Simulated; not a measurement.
# C3H6ClNSi: geometry optimisation, by script

What geometry does C3H6ClNSi take? A script is to give a geometry optimisation; the system is C3H6ClNSi. SMILES: C[Si](C)(Cl)C#N.

Computed with an electronic-structure code, driven from Python. Level of theory: B3LYP+D4/6-31G*.

## (1) Starting point

Bond lengths: C1–Si2 1.862 Å, Si2–C3 1.832 Å, Si2–Cl4 2.034 Å, Si2–C5 1.879 Å, C5–N6 1.183 Å, C1–H7 1.044 Å, C1–H8 1.119 Å, C1–H9 1.136 Å, C3–H10 1.085 Å, C3–H11 1.102 Å, C3–H12 1.142 Å. Angles (14 of 19 angles, heavy atoms first): C1–Si2–C3 108.7°, C1–Si2–Cl4 109.3°, C1–Si2–C5 113.3°, C3–Si2–Cl4 105.2°, C3–Si2–C5 111.1°, Cl4–Si2–C5 109.0°, Si2–C5–N6 177.3°, Si2–C1–H7 113.0°, Si2–C1–H8 106.9°, Si2–C1–H9 111.5°, Si2–C3–H10 113.7°, Si2–C3–H11 112.3°, Si2–C3–H12 112.5°, H7–C1–H8 110.2°.

No structure file is read: the coordinates are typed or built in the script.

## (2) The script

opt.py reads:

```python
"""Geometry optimisation of C3H6ClNSi."""

import dft as az
import numpy as np

GEOMETRY = """
C    -1.14330   -0.63590    0.99540
Si   -0.22080    0.08230   -0.45330
C     1.55830   -0.31670   -0.27260
Cl   -0.80880   -0.85930   -2.15720
C    -0.48040    1.93240   -0.65730
N    -0.63560    3.10310   -0.73180
H    -1.02780   -1.67050    1.08040
H    -2.22290   -0.37870    0.85370
H    -0.86770   -0.11320    1.96530
H     2.17060    0.03970   -1.09380
H     1.73520   -1.39790   -0.15240
H     2.02010    0.15940    0.65760
"""


def main() -> None:
    c3h6clnsi = az.Crystal.molecule()
    for line in GEOMETRY.strip().splitlines():
        symbol, *xyz = line.split()
        c3h6clnsi = c3h6clnsi.atom(symbol, [float(v) for v in xyz])

    calc = c3h6clnsi.calculation().basis(gaussian="6-31G*").functional("b3lyp", dispersion="d4")
    symbols = [site.symbol for site in c3h6clnsi.cartesian_sites]
    start = np.array([site.position_ang for site in c3h6clnsi.cartesian_sites], dtype=float)
    def progress(event):
        if event["event"] == "relax_step":
            row = event["data"]
            print(f"step {row['step']:3d}  E = {row['lagrangian_ev']:.6f} eV  largest force component {row['allowed_force_max_ev_ang']:.4f} eV/A")


    r = calc.relax(force_tolerance=0.02).session().plan().execute(on_event=progress).report
    end = np.array(r["positions_ang"])

    print(f"E = {r['free_energy_ev']:.6f} eV = {r['free_energy_ev'] / 27.211386246:.7f} Ha")
    print("converged:", r["converged"], " doubts:", r["published_state_doubts"] or "none")

    print("final positions (A) and the move of each atom")
    for symbol, xyz, old in zip(symbols, end, start):
        print(f"{symbol:2s} {xyz[0]:10.5f} {xyz[1]:10.5f} {xyz[2]:10.5f}   {np.linalg.norm(xyz - old):7.4f}")
    with open("c3h6clnsi_opt.xyz", "w") as handle:
        handle.write(f"{len(symbols)}\nrelaxed C3H6ClNSi\n")
        handle.writelines(f"{s:2s} {x:11.6f} {y:11.6f} {z:11.6f}\n" for s, (x, y, z) in zip(symbols, end))


if __name__ == "__main__":
    main()
```

## (3) Running it

Run with:

```sh
$ python opt.py
```

Output:

```text
step   1  E = -25101.305577 eV  largest force component 3.3624 eV/A
step   2  E = -25101.567346 eV  largest force component 0.7877 eV/A
step   3  E = -25101.596083 eV  largest force component 0.2105 eV/A
step   4  E = -25101.597873 eV  largest force component 0.0725 eV/A
step   5  E = -25101.598180 eV  largest force component 0.0263 eV/A
step   6  E = -25101.598297 eV  largest force component 0.0061 eV/A
E = -25101.598535 eV = -922.4667317 Ha
converged: True  doubts: none
final positions (A) and the move of each atom
C    -1.21908   -0.58110    1.00411    0.0939
Si   -0.18877    0.01489   -0.43335    0.0773
C     1.64404   -0.29465   -0.26555    0.0888
Cl   -0.88242   -0.85042   -2.19311    0.0824
C    -0.45359    1.84632   -0.61577    0.0993
N    -0.60189    2.99766   -0.68767    0.1192
H    -1.11571   -1.66450    1.12844    0.1004
H    -2.27791   -0.35244    0.84873    0.0612
H    -0.89528   -0.09491    1.93175    0.0471
H     2.18873    0.09780   -1.12976    0.0707
H     1.84718   -1.36836   -0.18956    0.1216
H     2.03161    0.19442    0.63574    0.0429
```

It took 53 s on 1 thread of Arm Neoverse V1, shared host; peak memory 0.34 GiB.

c3h6clnsi_opt.xyz, as written:

```xyz
12
relaxed C3H6ClNSi
C    -1.219076   -0.581099    1.004108
Si   -0.188770    0.014887   -0.433354
C     1.644038   -0.294646   -0.265546
Cl   -0.882424   -0.850418   -2.193115
C    -0.453590    1.846318   -0.615774
N    -0.601886    2.997656   -0.687668
H    -1.115714   -1.664498    1.128445
H    -2.277912   -0.352444    0.848726
H    -0.895278   -0.094909    1.931745
H     2.188729    0.097801   -1.129756
H     1.847179   -1.368363   -0.189555
H     2.031605    0.194416    0.635744
```

## (4) Size and end state of the run

The report of the run holds:

| item | value |
| --- | --- |
| SCF cycles in all | 68 |
| orbitals | 110 |
| total energy (eV) | -25101.59854 |

## (5) The relaxation, step by step

The steps of the relaxation:

```
step  E - E(step 1) (eV)  largest force component (eV/Å)
   1              0.0000                          3.3624
   2             -0.2618                          0.7877
   3             -0.2905                          0.2105
   4             -0.2923                          0.0725
   5             -0.2926                          0.0263
   6             -0.2927                          0.0061
```

Step 1 is the start.

Before: Bond lengths: C1–Si2 1.862 Å, Si2–C3 1.832 Å, Si2–Cl4 2.034 Å, Si2–C5 1.879 Å, C5–N6 1.183 Å, C1–H7 1.044 Å, C1–H8 1.119 Å, C1–H9 1.136 Å, C3–H10 1.085 Å, C3–H11 1.102 Å, C3–H12 1.142 Å. Angles (14 of 19 angles, heavy atoms first): C1–Si2–C3 108.7°, C1–Si2–Cl4 109.3°, C1–Si2–C5 113.3°, C3–Si2–Cl4 105.2°, C3–Si2–C5 111.1°, Cl4–Si2–C5 109.0°, Si2–C5–N6 177.3°, Si2–C1–H7 113.0°, Si2–C1–H8 106.9°, Si2–C1–H9 111.5°, Si2–C3–H10 113.7°, Si2–C3–H11 112.3°, Si2–C3–H12 112.5°, H7–C1–H8 110.2°.

After: Bond lengths: C1–Si2 1.866 Å, Si2–C3 1.866 Å, Si2–Cl4 2.080 Å, Si2–C5 1.859 Å, C5–N6 1.163 Å, C1–H7 1.095 Å, C1–H8 1.094 Å, C1–H9 1.096 Å, C3–H10 1.094 Å, C3–H11 1.095 Å, C3–H12 1.096 Å. Angles (14 of 19 angles, heavy atoms first): C1–Si2–C3 114.8°, C1–Si2–Cl4 109.6°, C1–Si2–C5 108.1°, C3–Si2–Cl4 109.5°, C3–Si2–C5 108.2°, Cl4–Si2–C5 106.2°, Si2–C5–N6 177.7°, Si2–C1–H7 110.6°, Si2–C1–H8 111.0°, Si2–C1–H9 110.3°, Si2–C3–H10 111.0°, Si2–C3–H11 110.5°, Si2–C3–H12 110.3°, H7–C1–H8 108.3°.

## (6) Results

```
                    quantity           value
                total energy  -25101.5985 eV
               dipole moment          4.09 D
     moves of the relaxation               5
               energy gained        0.293 eV
last largest force component     0.0061 eV/Å
```

What this shows: After 5 moves the largest shift is 0.122 Å, of atom 11 (H). The end point is the stationary point reached from this start; no frequency run checks that it is a minimum, and the basis set is modest. b3lyp holds the VWN-RPA fit, as in Gaussian; the form of ORCA and Turbomole is b3lyp5.
